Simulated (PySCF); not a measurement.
**[HfH5]-: relaxation and vibrations of the singlet**

The task is one start of a wider search on [HfH5]-: the singlet, built as PBE0 minimum. It is relaxed, tested by its Hessian and followed downhill if it is a saddle.

Method: PBE0, basis Hf def2-TZVPD with ECP60, H def2-TZVPD, scalar-relativistic core potentials, no spin–orbit coupling, density fitting; program: PySCF 2.14.0.

## 1. Where the work starts

6 atoms, charge -1, spin multiplicity 1.

Bond lengths: Hf1–H2 1.912 Å, Hf1–H3 1.912 Å, Hf1–H4 1.912 Å, Hf1–H5 1.928 Å, Hf1–H6 1.912 Å. Angles: H2–Hf1–H3 136.5°, H2–Hf1–H4 82.1°, H2–Hf1–H5 111.7°, H2–Hf1–H6 82.1°, H3–Hf1–H4 82.1°, H3–Hf1–H5 111.7°, H3–Hf1–H6 82.1°, H4–Hf1–H5 111.7°, H4–Hf1–H6 136.5°, H5–Hf1–H6 111.7°.

Coordinates in bohr (charge -1 multiplicity 1):
```
Hf   -0.0051    0.0086    0.0000
H     0.6785   -1.1417    3.3553
H     0.6785   -1.1417   -3.3553
H     3.5629    0.5725    0.0000
H    -1.8667    3.1410    0.0000
H    -2.2059   -2.8559    0.0000
```

## 2. The SCF at the typed geometry

One driver script runs all steps and calls PySCF; scf.py shows how it sets up the SCF of each step. The optimiser is the driver's own. After this first run the driver tries any further starts and a stability analysis.

scf.py reads:

```python
from pyscf import gto, scf, dft
mol = gto.M(atom='''
Hf    -0.002716     0.004570     0.000000
H      0.359047    -0.604153     1.775548
H      0.359047    -0.604153    -1.775548
H      1.885393     0.302951    -0.000000
H     -0.987807     1.662141     0.000000
H     -1.167299    -1.511257    -0.000000''',
    basis={'Hf': 'def2-TZVPD', 'H': 'def2-TZVPD'},
    ecp={'Hf': 'def2-TZVPD'},
    charge=-1, spin=0)
mf = dft.RKS(mol, xc='PBE0')
mf.grids.atom_grid = (50, 194)
aux = {'Hf': 'def2-universal-JKFIT', 'H': 'def2-universal-JKFIT'}
mf = mf.density_fit(auxbasis=aux)
mf.conv_tol = 1e-08
mf.diis_space = 10
mf.max_cycle = 60
mf.init_guess = 'minao'
mf.verbose = 4
mf.kernel()
```

Run with:

```
$ OMP_NUM_THREADS=2 python axn.py task.json out
```

The log of the run:

```text
init E= -31.7254703758484
  HOMO = -0.435798976117131  LUMO = -0.299408628333373  gap/eV = 3.71137
cycle= 1 E= -50.7907415454263  delta_E= -19.1  |g|= 0.609  |ddm|= 5.51
  HOMO = 0.0093253671992921  LUMO = 0.162790292238772  gap/eV = 4.17599
cycle= 2 E= -50.7832155717923  delta_E= 0.00753  |g|= 0.621  |ddm|= 2.22
  HOMO = -0.0792642978113176  LUMO = 0.115812017984536  gap/eV = 5.30830
cycle= 3 E= -50.9402716249265  delta_E= -0.157  |g|= 0.026  |ddm|= 0.97
  HOMO = -0.0859689371947587  LUMO = 0.117119522051168  gap/eV = 5.52632
cycle= 4 E= -50.9405265994234  delta_E= -0.000255  |g|= 0.0108  |ddm|= 0.0486
  HOMO = -0.0846155984041004  LUMO = 0.116904139280299  gap/eV = 5.48363
cycle= 5 E= -50.9405587819557  delta_E= -3.22e-05  |g|= 0.0024  |ddm|= 0.00992
  HOMO = -0.0844582029965098  LUMO = 0.117064077976538  gap/eV = 5.48370
cycle= 6 E= -50.9405602597966  delta_E= -1.48e-06  |g|= 0.000452  |ddm|= 0.00208
  HOMO = -0.0845779191128333  LUMO = 0.116990374964501  gap/eV = 5.48495
cycle= 7 E= -50.9405603598764  delta_E= -1e-07  |g|= 3.58e-05  |ddm|= 0.00077
  HOMO = -0.0845803609873299  LUMO = 0.116983779634264  gap/eV = 5.48484
cycle= 8 E= -50.940560360974  delta_E= -1.1e-09  |g|= 6.06e-06  |ddm|= 8.61e-05
  HOMO = -0.0845810434558748  LUMO = 0.116984737460734  gap/eV = 5.48488
Extra cycle  E= -50.940560360994  delta_E= -2e-11  |g|= 3.96e-06  |ddm|= 1.57e-05
converged SCF energy = -50.940560360994
```

This step, with its further starts and checks, took 4.3 s on 2 threads of Arm Neoverse N1, shared host.

The test of internal stability found no lower closed-shell solution.

## 3. PBE0 minimum start, singlet: relaxation

The program finds C4v symmetry in the start, which this walk keeps.

Changes to scf.py since step 2:

```diff
@@ -3,6 +3,6 @@
-Hf    -0.002716     0.004570     0.000000
-H      0.359047    -0.604153     1.775548
-H      0.359047    -0.604153    -1.775548
-H      1.885393     0.302951    -0.000000
-H     -0.987807     1.662141     0.000000
-H     -1.167299    -1.511257    -0.000000''',
+Hf    -0.002517     0.004235    -0.000000
+H      0.359246    -0.604488     1.775548
+H      0.359246    -0.604488    -1.775548
+H      1.885592     0.302616     0.000000
+H     -0.987608     1.661806    -0.000000
+H     -1.167100    -1.511592     0.000000''',
@@ -19 +18,0 @@
-mf.init_guess = 'minao'
```

Energy and gradient, step by step:

```csv
step,energy (Eh),change (kJ/mol),largest symmetric gradient (Eh/bohr)
0,-50.940560,0.00,0.00003
```

The walk took 2.1 s.

It settles in C4v symmetry, 0.0 kJ/mol below the start, after 0 steps: Hf–H 1.912 Å (×4), Hf–H 1.928 Å; H–Hf–H 82.1° (×4), H–Hf–H 111.7° (×4), H–Hf–H 136.5° (×2).

## 4. Hessian and properties

The point is checked on the finer grid, and tightened if its gradient asks for it. The Hessian and the dipole derivatives come from central differences of analytic gradients, with steps of 0.02 bohr.

Changes to scf.py since step 3:

```diff
@@ -8 +8 @@
-H     -1.167100    -1.511592     0.000000''',
+H     -1.167100    -1.511592    -0.000000''',
@@ -13 +13 @@
-mf.grids.atom_grid = (50, 194)
+mf.grids.atom_grid = (75, 302)
@@ -16 +16 @@
-mf.conv_tol = 1e-08
+mf.conv_tol = 1e-10
```

The driver hands on the density of the step before, so the log starts near convergence.

Log of the central SCF (cycles and frontier levels):

```text
init E= -50.9406178640233
  HOMO = -0.0845779124421681  LUMO = 0.116982692512175  gap/eV = 5.48474
cycle= 1 E= -50.940617864024  delta_E= -7.11e-13  |g|= 3.15e-06  |ddm|= 5.34e-06
  HOMO = -0.0845778844104184  LUMO = 0.116983004143755  gap/eV = 5.48475
Extra cycle  E= -50.9406178640242  delta_E= -1.71e-13  |g|= 2.99e-06  |ddm|= 5.16e-06
converged SCF energy = -50.9406178640242
```

The whole step took 44 s.

Geometry: C4v; Hf–H 1.912 Å (×4), Hf–H 1.928 Å; H–Hf–H 82.1° (×4), H–Hf–H 111.7° (×4), H–Hf–H 136.5° (×2).

Harmonic modes (main isotopes):

| symmetry | ω (cm⁻¹) | IR (km/mol) | μ (u) | type |
| --- | --- | --- | --- | --- |
| b1 | 341 | 0.0 | 1.01 | bend |
| e | 422 | 377 | 1.02 | bend |
| e | 580 | 228 | 1.01 | bend |
| a1 | 633 | 154 | 1.02 | bend |
| b2 | 799 | 0.0 | 1.01 | bend |
| e | 1466 | 2491 | 1.02 | stretch |
| b1 | 1486 | 0.0 | 1.01 | stretch |
| a1 | 1495 | 866 | 1.02 | stretch |
| a1 | 1629 | 17.1 | 1.01 | stretch |

All wavenumbers are real: a minimum.

Properties at this point:

| Property | Result |
| --- | --- |
| Dipole moment about the centre of mass | 2.10 D |
| Highest occupied level | -2.30 eV |
| Lowest empty level | 3.18 eV |
| Rotational constants | 1.391, 1.391, 1.326 cm⁻¹ |
| Zero-point energy | 67.7 kJ/mol |
| Principal polarisabilities | 64.6, 76.6, 76.6 bohr³ |
| Principal traceless quadrupole moments about the centre of mass | -1.34, -1.34, 2.68 D Å |
| Entropy at 298.15 K and 1 bar | 261.6 J/(mol K) |
| Heat capacity Cp at 298.15 K | 69.1 J/(mol K) |
| Enthalpy at 298.15 K above 0 K | 13.95 kJ/mol |
| Rotational symmetry number | 4 |

Populations by atom (charges in e):

```json
{"atom": "Hf1", "Mulliken": "0.04", "Löwdin": "0.28", "polar tensor": "1.44", "Mayer order to Hf1": "–"}
{"atom": "H2,3,4,6", "Mulliken": "-0.18", "Löwdin": "-0.26", "polar tensor": "-0.48", "Mayer order to Hf1": "0.91"}
{"atom": "H5", "Mulliken": "-0.33", "Löwdin": "-0.26", "polar tensor": "-0.50", "Mayer order to Hf1": "0.91"}
```

Outer orbital energies (eV). occupied: -31.06, -30.97, -30.97, -4.77, -3.30, -2.76, -2.30, -2.30; empty: 3.18, 3.18, 3.34, 3.54.

Mulliken populations on Hf1 (outside its core potential): s 3.12, p 6.83, d 1.96, f 0.04.

## 5. Outcome

| quantity | value |
| --- | --- |
| minimum | singlet, C4v |
| geometry | Hf–H 1.912 Å (×4), Hf–H 1.928 Å; H–Hf–H 82.1° (×4), H–Hf–H 111.7° (×4), H–Hf–H 136.5° (×2) |
| wavenumbers (cm⁻¹) | 341 (b1), 422 (e), 580 (e), 633 (a1), 799 (b2), 1466 (e), 1486 (b1), 1495 (a1), 1629 (a1) |
| dipole moment (centre of mass) | 2.10 D |
| highest occupied, lowest empty level | -2.30, 3.18 eV |
| polar-tensor charge of Hf1 | +1.44 e |
| zero-point energy | 67.7 kJ/mol |
| entropy at 298.15 K | 261.6 J/(mol K) |

In words: The PBE0 minimum start keeps its C4v symmetry and ends in a minimum. The strongest infrared band lies at 1466 cm⁻¹ (e, stretch). Other starts or spin states, not run here, may lie lower. With an element this heavy the missing spin–orbit coupling can shift these numbers.

The search up to here took 50 s.
